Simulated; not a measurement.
**2H-MoSe2 monolayer: molecular dynamics**

Aim: see how the atoms of the slab or sheet move when hot. The start is relaxed first. Runs: 300 steps of 4.5 fs at constant energy, with velocities drawn for 1400 K; 300 steps of 4.5 fs under a Langevin thermostat at 1050 K. The slab cell is 3×3, 1 layer thick.

All numbers below are computed with an electronic-structure code (DFT PBE+D3(BJ), plane waves, PAW, scalar-relativistic, no spin polarisation).

## Step 1: The structure to begin with

The cell holds 27 atoms (Mo9Se18): a = 9.960 Å, b = 9.960 Å, c = 15.150 Å, α = 90.00°, β = 90.00°, γ = 120.00°.

As a file:

```xyz
27
Lattice="9.9600 0.0000 0.0000 -4.9800 8.6256 0.0000 0.0000 0.0000 15.1500" Properties=species:S:1:pos:R:3 pbc="T T T"
Mo    0.0000    0.0000    2.5750
Se    1.6600    0.9584    4.1500
Se    1.6600    0.9584    1.0000
Mo   -1.6600    2.8752    2.5750
Se    0.0000    3.8336    4.1500
Se    0.0000    3.8336    1.0000
Mo   -3.3200    5.7504    2.5750
Se   -1.6600    6.7088    4.1500
Se   -1.6600    6.7088    1.0000
Mo    3.3200    0.0000    2.5750
Se    4.9800    0.9584    4.1500
Se    4.9800    0.9584    1.0000
Mo    1.6600    2.8752    2.5750
Se    3.3200    3.8336    4.1500
Se    3.3200    3.8336    1.0000
Mo    0.0000    5.7504    2.5750
Se    1.6600    6.7088    4.1500
Se    1.6600    6.7088    1.0000
Mo    6.6400    0.0000    2.5750
Se    8.3000    0.9584    4.1500
Se    8.3000    0.9584    1.0000
Mo    4.9800    2.8752    2.5750
Se    6.6400    3.8336    4.1500
Se    6.6400    3.8336    1.0000
Mo    3.3200    5.7504    2.5750
Se    4.9800    6.7088    4.1500
Se    4.9800    6.7088    1.0000
```

## Step 2: Relaxing the start

Contents of input.yaml:

```yaml
crystal:
  lattice:
    - [9.96, 0.0, 0.0]
    - [-4.98, 8.625613, 0.0]
    - [0.0, 0.0, 15.15]
  atoms:
    - { symbol: Mo, position: [0.0, 0.0, 0.169967] }
    - { symbol: Se, position: [0.2222222, 0.1111111, 0.2739274] }
    - { symbol: Se, position: [0.2222222, 0.1111111, 0.0660066] }
    - { symbol: Mo, position: [0.0, 0.3333333, 0.169967] }
    - { symbol: Se, position: [0.2222222, 0.4444444, 0.2739274] }
    - { symbol: Se, position: [0.2222222, 0.4444444, 0.0660066] }
    - { symbol: Mo, position: [0.0, 0.6666667, 0.169967] }
    - { symbol: Se, position: [0.2222222, 0.7777778, 0.2739274] }
    - { symbol: Se, position: [0.2222222, 0.7777778, 0.0660066] }
    - { symbol: Mo, position: [0.3333333, 0.0, 0.169967] }
    - { symbol: Se, position: [0.5555556, 0.1111111, 0.2739274] }
    - { symbol: Se, position: [0.5555556, 0.1111111, 0.0660066] }
    - { symbol: Mo, position: [0.3333333, 0.3333333, 0.169967] }
    - { symbol: Se, position: [0.5555556, 0.4444444, 0.2739274] }
    - { symbol: Se, position: [0.5555556, 0.4444444, 0.0660066] }
    - { symbol: Mo, position: [0.3333333, 0.6666667, 0.169967] }
    - { symbol: Se, position: [0.5555556, 0.7777778, 0.2739274] }
    - { symbol: Se, position: [0.5555556, 0.7777778, 0.0660066] }
    - { symbol: Mo, position: [0.6666667, 0.0, 0.169967] }
    - { symbol: Se, position: [0.8888889, 0.1111111, 0.2739274] }
    - { symbol: Se, position: [0.8888889, 0.1111111, 0.0660066] }
    - { symbol: Mo, position: [0.6666667, 0.3333333, 0.169967] }
    - { symbol: Se, position: [0.8888889, 0.4444444, 0.2739274] }
    - { symbol: Se, position: [0.8888889, 0.4444444, 0.0660066] }
    - { symbol: Mo, position: [0.6666667, 0.6666667, 0.169967] }
    - { symbol: Se, position: [0.8888889, 0.7777778, 0.2739274] }
    - { symbol: Se, position: [0.8888889, 0.7777778, 0.0660066] }
basis:
  ecutwfc: 420.0
kpoints:
  mp_grid: { grid: [1, 1, 1] }
hamiltonian:
  xc: pbe
  dispersion: d3bj
scf:
  occupations: { method: fermi_dirac, width: 0.02 }
  lower_state_search: "off"
relax:
  f_tol: 0.08
  max_steps: 25
  adjacent_minimum: "off"
```

Started as:

```bash
$ dft run input.yaml --threads 4 --pin off --max-ram 10240MiB --backend cpu --events-out ev --progress --plain --runs-dir out
```

Log, cut to the lines that bear on the results:

```text
Warning: the atoms were moved onto the symmetric positions of the space group found under crystal.symmetry.tolerance 1.0e-5 (fractional; no operation is sought that the atoms, as they stand in a round, miss by more than twice it, and no atom is moved by as much as it), and the run uses [...]
Warning: RAYON_NUM_THREADS=4 ignored (pool sized by the plan → 4); use --threads N
[...]
Pseudopotentials: kind: paw
Pseudopotential: Mo, paw, valence charge 14, recommended cutoff 420 eV (normal), Mo.paw
Pseudopotential: Se, paw, valence charge 16, recommended cutoff 420 eV (normal), Se.paw
Functional definition: PBE
[...]
Crystal: 27 atoms, lattice volume = 1301.553 Å³
Basis set: ecut = 420 eV, 25443 PW (Γ), exchange–correlation on 144×144×216 points (8 copies of the dense FFT grid, shifted against one another)
Bands: 249, of which v1, the nominal top of the filled ones, is band 207 counted from 1 (206 counted from 0)
Symmetry: 108 space group operations
Space group: P-6m2 (ITA 187), of the structure as read, at distance tolerance 1.1e-4 Å
k-points: 1
[...]
SCF iter   1: F=—  HF=-143074.998362 eV  |F-HF|=—  |Δ(HF+E_count)|=         —  Δρ=6.32e-3  dr2=8.14e-1  ethr=1.77e-3  ⟨swp⟩=7.0  Hψ=911  notcnv=0  defer=10
[...]
relax step   1: F+E_penalty+E_count = -143074.94442055 eV  Δ(F+E_penalty+E_count) = +0.000e0 eV  max|allowed force component| = 1.397e0 eV/Å  Δτ_max = 0.0000 Å  (6 SCF iters, dr2 threshold 1.00e-4 eV, accepted)
[...]
SCF iter   2: F=—  HF=-143075.268225 eV  |F-HF|=—  |Δ(HF+E_count)|=   4.70e-2  Δρ=6.44e-3  dr2=1.44e0  ethr=3.61e-4  ⟨swp⟩=3.0  Hψ=288  notcnv=0  defer=28
```

## Step 3: The log goes on: start relaxed

The log, continued, cut to the lines that bear on the results:

```text
SCF iter   3: F=—  HF=-143075.119759 eV  |F-HF|=—  |Δ(HF+E_count)|=   1.48e-1  Δρ=2.57e-3  dr2=7.76e-2  ethr=3.48e-4  ⟨swp⟩=2.0  Hψ=310  notcnv=0  defer=34
[...]
relax step   2: F+E_penalty+E_count = -143075.10982958 eV  Δ(F+E_penalty+E_count) = -1.654e-1 eV  max|allowed force component| = 1.107e0 eV/Å  Δτ_max = 0.1508 Å  (7 SCF iters, dr2 threshold 1.00e-4 eV, accepted)
[...]
    - { symbol: Mo, position: [0.6666666666666665, 0.33333333333333326, 0.169967] }
    - { symbol: Se, position: [0.8888888888888887, 0.4444444444444444, 0.2789817882987151] }
    - { symbol: Se, position: [0.8888888888888887, 0.4444444444444444, 0.06095221170128486] }
    - { symbol: Mo, position: [0.6666666666666665, 0.6666666666666666, 0.169967] }
    - { symbol: Se, position: [0.8888888888888886, 0.7777777777777777, 0.2789817882987151] }
    - { symbol: Se, position: [0.8888888888888886, 0.7777777777777777, 0.06095221170128486] }
```

Wall time 11 s (4 threads of Intel Xeon Platinum 8488C (Sapphire Rapids), shared host); peak memory 1.4 GiB.

The steps of the relaxation:

```
step  energy from step 1 (eV/cell)  largest force component (eV/Å)
   1                        0.0000                          1.3972
   2                       -0.1654                          1.1074
   3                       -0.9229                          0.1221
   4                       -0.9309                          0.0002
```

Step 1 is the start.

The largest move, 0.08 Å, is shared by several atoms, Se14 among them.

## Step 4: Run 1

300 steps of 4.5 fs at constant energy, with velocities drawn for 1400 K, from the relaxed start.

Contents of input.yaml:

```yaml
crystal:
  lattice:
    - [9.96, 0.0, 0.0]
    - [-4.98, 8.625613, 0.0]
    - [0.0, 0.0, 15.15]
  atoms:
    - { symbol: Mo, position: [0.0, 0.0, 0.169967] }
    - { symbol: Se, position: [0.22222222, 0.11111111, 0.27898179] }
    - { symbol: Se, position: [0.22222222, 0.11111111, 0.06095221] }
    - { symbol: Mo, position: [0.0, 0.33333333, 0.169967] }
    - { symbol: Se, position: [0.22222222, 0.44444445, 0.27898179] }
    - { symbol: Se, position: [0.22222222, 0.44444445, 0.06095221] }
    - { symbol: Mo, position: [0.0, 0.66666667, 0.169967] }
    - { symbol: Se, position: [0.22222222, 0.77777778, 0.27898179] }
    - { symbol: Se, position: [0.22222222, 0.77777778, 0.06095221] }
    - { symbol: Mo, position: [0.33333333, 0.0, 0.169967] }
    - { symbol: Se, position: [0.55555555, 0.11111111, 0.27898179] }
    - { symbol: Se, position: [0.55555555, 0.11111111, 0.06095221] }
    - { symbol: Mo, position: [0.33333333, 0.33333333, 0.169967] }
    - { symbol: Se, position: [0.55555556, 0.44444445, 0.27898179] }
    - { symbol: Se, position: [0.55555556, 0.44444445, 0.06095221] }
    - { symbol: Mo, position: [0.33333333, 0.66666667, 0.169967] }
    - { symbol: Se, position: [0.55555556, 0.77777778, 0.27898179] }
    - { symbol: Se, position: [0.55555556, 0.77777778, 0.06095221] }
    - { symbol: Mo, position: [0.66666667, 0.0, 0.169967] }
    - { symbol: Se, position: [0.88888889, 0.11111111, 0.27898179] }
    - { symbol: Se, position: [0.88888889, 0.11111111, 0.06095221] }
    - { symbol: Mo, position: [0.66666667, 0.33333333, 0.169967] }
    - { symbol: Se, position: [0.88888889, 0.44444445, 0.27898179] }
    - { symbol: Se, position: [0.88888889, 0.44444445, 0.06095221] }
    - { symbol: Mo, position: [0.66666667, 0.66666667, 0.169967] }
    - { symbol: Se, position: [0.88888889, 0.77777778, 0.27898179] }
    - { symbol: Se, position: [0.88888889, 0.77777778, 0.06095221] }
basis:
  ecutwfc: 420.0
kpoints:
  mp_grid: { grid: [1, 1, 1] }
hamiltonian:
  xc: pbe
  dispersion: d3bj
scf:
  occupations: { method: fermi_dirac, width: 0.02 }
  lower_state_search: "off"
md:
  timestep: 4.5
  n_steps: 300
  ensemble: nve
  temperature: 1400.0
  initial_velocities: maxwell_boltzmann
  seed: 336144
```

Started as:

```bash
$ dft run input.yaml --threads 4 --pin off --max-ram 10240MiB --backend cpu --events-out ev --progress --plain --runs-dir out
```

Log, cut to the lines that bear on the results:

```text
Warning: md: disabling space-group detection — thermal motion breaks the input geometry's symmetry, so no spatial operation reduces the k-mesh or symmetrises the density; time reversal is kept, so that k and −k are solved as one point where they differ and the mesh holds both, and exact [...]
Warning: RAYON_NUM_THREADS=4 ignored (pool sized by the plan → 4); use --threads N
[...]
Pseudopotentials: kind: paw
Pseudopotential: Mo, paw, valence charge 14, recommended cutoff 420 eV (normal), Mo.paw
Pseudopotential: Se, paw, valence charge 16, recommended cutoff 420 eV (normal), Se.paw
[...]
md step     6: t =    27.00 fs  T =   425.3 K  F+E_penalty+E_count = -143072.56295072 eV  E_kin = 1.429252 eV  conserved = -143071.13369859 eV  (6 SCF iters, 13 dispersion substeps)
[...]
md step     8: t =    36.00 fs  T =   319.1 K  F+E_penalty+E_count = -143072.20861906 eV  E_kin = 1.072310 eV  conserved = -143071.13630892 eV  (6 SCF iters, 13 dispersion substeps)
md step     9: t =    40.50 fs  T =   360.2 K  F+E_penalty+E_count = -143072.35163103 eV  E_kin = 1.210405 eV  conserved = -143071.14122640 eV  (7 SCF iters, 13 dispersion substeps)
md step    10: t =    45.00 fs  T =   436.9 K  F+E_penalty+E_count = -143072.61466604 eV  E_kin = 1.468322 eV  conserved = -143071.14634447 eV  (13 SCF iters, 13 dispersion substeps)
```

## Step 5: The output, continued: dynamics from the start

The log, continued, cut to the lines that bear on the results:

```text
md step    11: t =    49.50 fs  T =   525.1 K  F+E_penalty+E_count = -143072.91510263 eV  E_kin = 1.764666 eV  conserved = -143071.15043664 eV  (6 SCF iters, 13 dispersion substeps)
[...]
md step    24: t =   108.00 fs  T =   762.2 K  F+E_penalty+E_count = -143073.71383314 eV  E_kin = 2.561514 eV  conserved = -143071.15231927 eV  (7 SCF iters, 13 dispersion substeps)
[...]
  atom   4  Mo     0.56773286    -0.20468835    -1.56496897
  atom   5  Se     0.22746142    -0.10429295    -0.60286953
  atom   6  Se    -0.57950326     1.87931051     0.81302236
  atom   7  Mo    -0.00893023     0.45821944     0.01539176
  atom   8  Se     0.32720794     0.55320084    -1.33468964
[...]
--- MD trajectory: 300 steps, t = 0.0 → 1350.0 fs ---
  final state: T = 663.0 K   F+E_penalty+E_count = -143073.37773884 eV   E_kin = 2.228322 eV
  conserved energy: peak-to-peak 3.701e-2 eV (1.371e-3 eV/atom) over 1350.0 fs
```

Run time: 24 min. Hardware: 4 threads of Intel Xeon Platinum 8488C (Sapphire Rapids), shared host; peak memory 1.6 GiB.

## Step 6: What the atoms did

The trajectory, every 16 steps (energies from step 0); msd is the mean square displacement from the start, the centre of mass held:

```csv
time (fs),T (K),potential energy change (meV/atom),total energy change (meV/atom),msd Se (Å²),msd Mo (Å²)
0.0,1400,0.0,0.00,0.000,0.000
72.0,675,91.0,0.68,0.031,0.029
144.0,511,111.8,1.14,0.022,0.017
216.0,524,110.0,1.05,0.024,0.016
288.0,455,118.6,1.02,0.039,0.026
360.0,952,56.3,0.48,0.014,0.007
432.0,826,72.1,0.58,0.027,0.013
504.0,626,97.2,0.87,0.026,0.018
576.0,773,78.9,0.86,0.013,0.012
648.0,537,108.4,0.97,0.030,0.026
720.0,756,80.9,0.66,0.021,0.008
792.0,725,84.7,0.71,0.028,0.015
864.0,640,95.5,0.82,0.027,0.014
936.0,693,88.8,0.84,0.021,0.014
1008.0,665,92.3,0.78,0.026,0.027
1080.0,632,96.5,0.90,0.020,0.016
1152.0,738,83.0,0.63,0.026,0.022
1224.0,844,69.8,0.56,0.026,0.009
1296.0,675,91.1,0.85,0.023,0.013
1350.0,663,92.5,0.77,0.026,0.027
```

time (fs), T (K) and a bar:
```
      0.0       1400 ##############################
     58.5        663 ######
    117.0        878 #############
    175.5        990 #################
    234.0        820 ###########
    292.5        557 ###
    351.0        854 #############
    409.5        709 ########
    468.0        545 ###
    526.5        576 ####
    585.0        807 ###########
    643.5        462 
    706.5        624 #####
    765.0        668 #######
    823.5        589 ####
    882.0        614 #####
    940.5        625 #####
    999.0        608 #####
   1057.5        597 ####
   1116.0        848 ############
   1174.5        517 ##
   1233.0        769 ##########
   1291.5        756 #########
   1350.0        663 ######
```

Maxima of the velocity power spectrum (cm⁻¹, relative height; resolution about 49 cm⁻¹): 90 (42), 190 (65), 280 (100).

## Step 7: Frames from the trajectory

Extended XYZ, with forces in eV/Å:

```xyz
27
Lattice="9.960 0.000 0.000 -4.980 8.626 0.000 0.000 0.000 15.150" Properties=species:S:1:pos:R:3:forces:R:3 pbc="T T T" time_fs=337.5 T=624 dE=2.6352
Mo    0.010   -0.111    2.504    0.307    0.966    1.019
Se    1.571    0.907    4.347    0.350    0.348   -1.267
Se    1.677    0.984    0.919   -0.247    0.357    0.770
Mo   -1.589    2.864    2.620   -1.034    1.748   -0.693
Se    0.017    3.984    4.257   -0.304   -0.372    0.033
Se   -0.047    3.768    0.890    0.764   -0.201   -0.137
Mo   -3.389    5.773    2.640    0.733   -0.236   -1.198
Se   -1.618    6.742    4.222    0.240   -0.347   -0.894
Se   -1.820    6.787    0.905    1.055   -0.593    0.413
Mo    3.296    0.049    2.588    0.556    0.279    0.566
Se    5.082    0.900    4.293   -1.577    0.844   -0.066
Se    4.980    0.954    0.872   -0.722    0.495    0.500
Mo    1.660    2.981    2.720   -2.097   -3.097   -2.313
Se    3.245    3.867    4.178    1.718    1.337    1.536
Se    3.339    3.688    1.048   -0.396    1.457   -1.297
Mo    0.091    5.679    2.401   -1.703    1.607    2.305
Se    1.785    6.712    4.248   -1.003    0.143   -1.216
Se    1.670    6.571    0.773    0.097    1.393    0.125
Mo    6.487    0.018    2.559    3.057   -1.274   -1.163
Se    8.236    1.030    4.129    0.378   -1.785    0.728
Se    8.416    0.950    0.895   -1.258   -0.078    0.307
Mo    4.988    2.908    2.629    0.214   -2.237    1.510
Se    6.672    3.965    4.348   -0.013   -1.044   -0.728
Se    6.562    3.719    1.004    1.287    1.112   -0.233
Mo    3.341    5.827    2.466    0.522   -1.318    1.310
Se    5.029    6.715    4.293   -0.941    0.131   -0.576
Se    5.016    6.627    0.783    0.015    0.364    0.659
27
Lattice="9.960 0.000 0.000 -4.980 8.626 0.000 0.000 0.000 15.150" Properties=species:S:1:pos:R:3:forces:R:3 pbc="T T T" time_fs=675.0 T=940 dE=1.5578
Mo   -0.003   -0.015    2.571    0.036    0.272   -0.763
Se    1.584    0.944    4.255    0.278    0.087    0.330
Se    1.638    1.113    0.991    0.065   -1.064   -0.231
Mo   -1.664    2.884    2.686   -0.239   -0.057   -2.012
Se   -0.047    3.855    4.242    0.677    0.554    0.345
Se   -0.066    3.804    0.908    0.478   -0.115    0.281
Mo   -3.314    5.719    2.610    0.783    0.212   -0.345
Se   -1.591    6.626    4.261    0.071    0.686   -1.061
Se   -1.805    6.837    0.857    1.020   -0.589    0.961
Mo    3.287    0.078    2.614    0.201   -0.862   -0.284
Se    5.026    0.828    4.281   -0.071    0.521   -0.522
Se    4.941    1.065    0.888   -0.013   -0.280    0.912
Mo    1.666    2.912    2.664   -1.852   -0.819   -0.714
Se    3.279    3.824    4.202    0.432    1.047    1.459
Se    3.317    3.708    1.042    0.464    0.880   -0.837
Mo    0.063    5.718    2.448   -1.001    1.292    0.884
Se    1.753    6.651    4.126   -1.191    0.564    0.308
Se    1.708    6.733    0.780   -0.322   -0.504   -0.018
Mo    6.610   -0.056    2.445    0.586    0.926    0.335
Se    8.203    0.901    4.162    0.411   -0.432    0.285
Se    8.430    1.143    0.798   -0.876   -1.245    1.259
Mo    5.009    2.904    2.736   -0.052   -1.718   -1.078
Se    6.707    3.818    4.342   -0.449    0.419    0.275
Se    6.582    3.812    1.047    0.531   -0.115   -0.415
Mo    3.283    5.759    2.499    1.663   -0.498   -0.299
Se    5.034    6.638    4.172   -0.999    0.581    0.471
Se    5.073    6.673    0.873   -0.628    0.255    0.474
27
Lattice="9.960 0.000 0.000 -4.980 8.626 0.000 0.000 0.000 15.150" Properties=species:S:1:pos:R:3:forces:R:3 pbc="T T T" time_fs=1012.5 T=699 dE=2.3774
Mo   -0.036   -0.054    2.567    0.608    1.379   -1.181
Se    1.634    0.991    4.229   -0.260   -0.743    0.477
Se    1.639    1.027    0.985    0.084   -0.976   -0.310
Mo   -1.669    2.857    2.701    0.126   -0.635   -1.782
Se   -0.041    3.946    4.172    0.702   -0.133    0.837
Se    0.072    3.690    1.037   -1.121    1.451   -1.103
Mo   -3.328    5.786    2.550    1.656   -0.624    1.813
Se   -1.660    6.627    4.327    0.359    0.760   -1.417
Se   -1.747    6.801    0.858    0.961   -0.190    0.729
Mo    3.326    0.038    2.627   -1.193   -1.376    0.175
Se    5.003    0.894    4.232    0.702   -0.897    0.469
Se    4.804    1.105    1.005    1.347   -0.526   -0.742
Mo    1.667    2.859    2.624    0.205    0.627    1.346
Se    3.256    3.990    4.283   -0.220   -0.795    0.449
Se    3.326    3.695    1.009    0.293   -0.017   -0.896
Mo    0.072    5.818    2.493   -1.314   -0.291   -0.662
Se    1.667    6.665    4.156    0.562    0.676   -0.889
Se    1.782    6.780    0.683   -0.647   -1.316    0.249
Mo    6.702   -0.048    2.308   -1.042    1.141    2.913
Se    8.269    0.835    4.174   -0.354    0.078   -0.002
Se    8.324    1.113    0.775    0.218   -0.621    0.925
Mo    4.896    2.843    2.826    0.950    1.157   -2.080
Se    6.698    3.782    4.341   -0.665    0.800    0.103
Se    6.587    3.847    1.118   -0.142   -1.094   -0.622
Mo    3.311    5.658    2.432    0.599    2.287    1.174
Se    5.011    6.701    4.135   -0.917   -0.495    0.689
Se    5.132    6.665    0.885   -1.498    0.371   -0.664
27
Lattice="9.960 0.000 0.000 -4.980 8.626 0.000 0.000 0.000 15.150" Properties=species:S:1:pos:R:3:forces:R:3 pbc="T T T" time_fs=1350.0 T=663 dE=2.4976
Mo   -0.050   -0.011    2.560    0.595    0.002   -0.532
Se    1.634    0.985    4.210   -0.323   -1.800    1.464
Se    1.647    0.985    0.949   -0.038   -0.717    0.211
Mo   -1.663    2.877    2.689    0.568   -0.205   -1.565
Se   -0.019    3.941    4.291    0.228   -0.104   -0.603
Se    0.063    3.563    0.903   -0.580    1.879    0.813
Mo   -3.246    5.708    2.655   -0.009    0.458    0.015
Se   -1.635    6.654    4.374    0.327    0.553   -1.335
Se   -1.749    6.731    0.883    0.701    0.028    0.696
Mo    3.295   -0.005    2.621    0.145   -0.534    0.138
Se    5.037    1.009    4.266    0.029   -1.274   -0.098
Se    4.834    1.074    0.946    0.861   -0.179    0.419
Mo    1.629    2.777    2.699    0.888    2.669   -1.893
Se    3.228    4.009    4.259   -0.093   -0.877    0.425
Se    3.365    3.708    0.926   -0.624   -0.562    0.074
Mo   -0.012    5.812    2.487   -0.309   -1.036   -0.402
Se    1.608    6.771    4.068    1.091    0.145   -0.720
Se    1.661    6.727    0.643    0.046   -0.083    1.569
Mo    6.737    0.114    2.368   -2.389   -1.599    2.503
Se    8.353    1.006    4.248   -0.609   -1.001   -0.095
Se    8.262    1.020    0.831    1.416    0.638   -0.162
Mo    4.895    2.903    2.788    1.365    0.744   -2.338
Se    6.709    3.828    4.398   -0.659    0.076   -0.429
Se    6.679    3.841    1.022   -0.603   -0.543    0.458
Mo    3.337    5.619    2.375   -0.704    2.893    1.236
Se    4.944    6.641    4.168   -0.363    0.094   -0.250
Se    5.162    6.612    0.885   -0.956    0.333    0.398
```

On run 1: The temperature starts at 1400 K and averages 695 K in the second half, where it ranges from 417 to 940 K; a mean near half the start is what vibrations about a minimum give, since they share energy equally between motion and strain. The total energy strays from its start by at most 1.37 meV/atom, 1.6 % of the mean kinetic energy, so a step of 4.5 fs is short enough over this time. The farthest move is 0.39 Å, against a mean nearest distance of 2.5 Å at the start: no atom has changed site so far.

(Continued in part 2 of 2.)
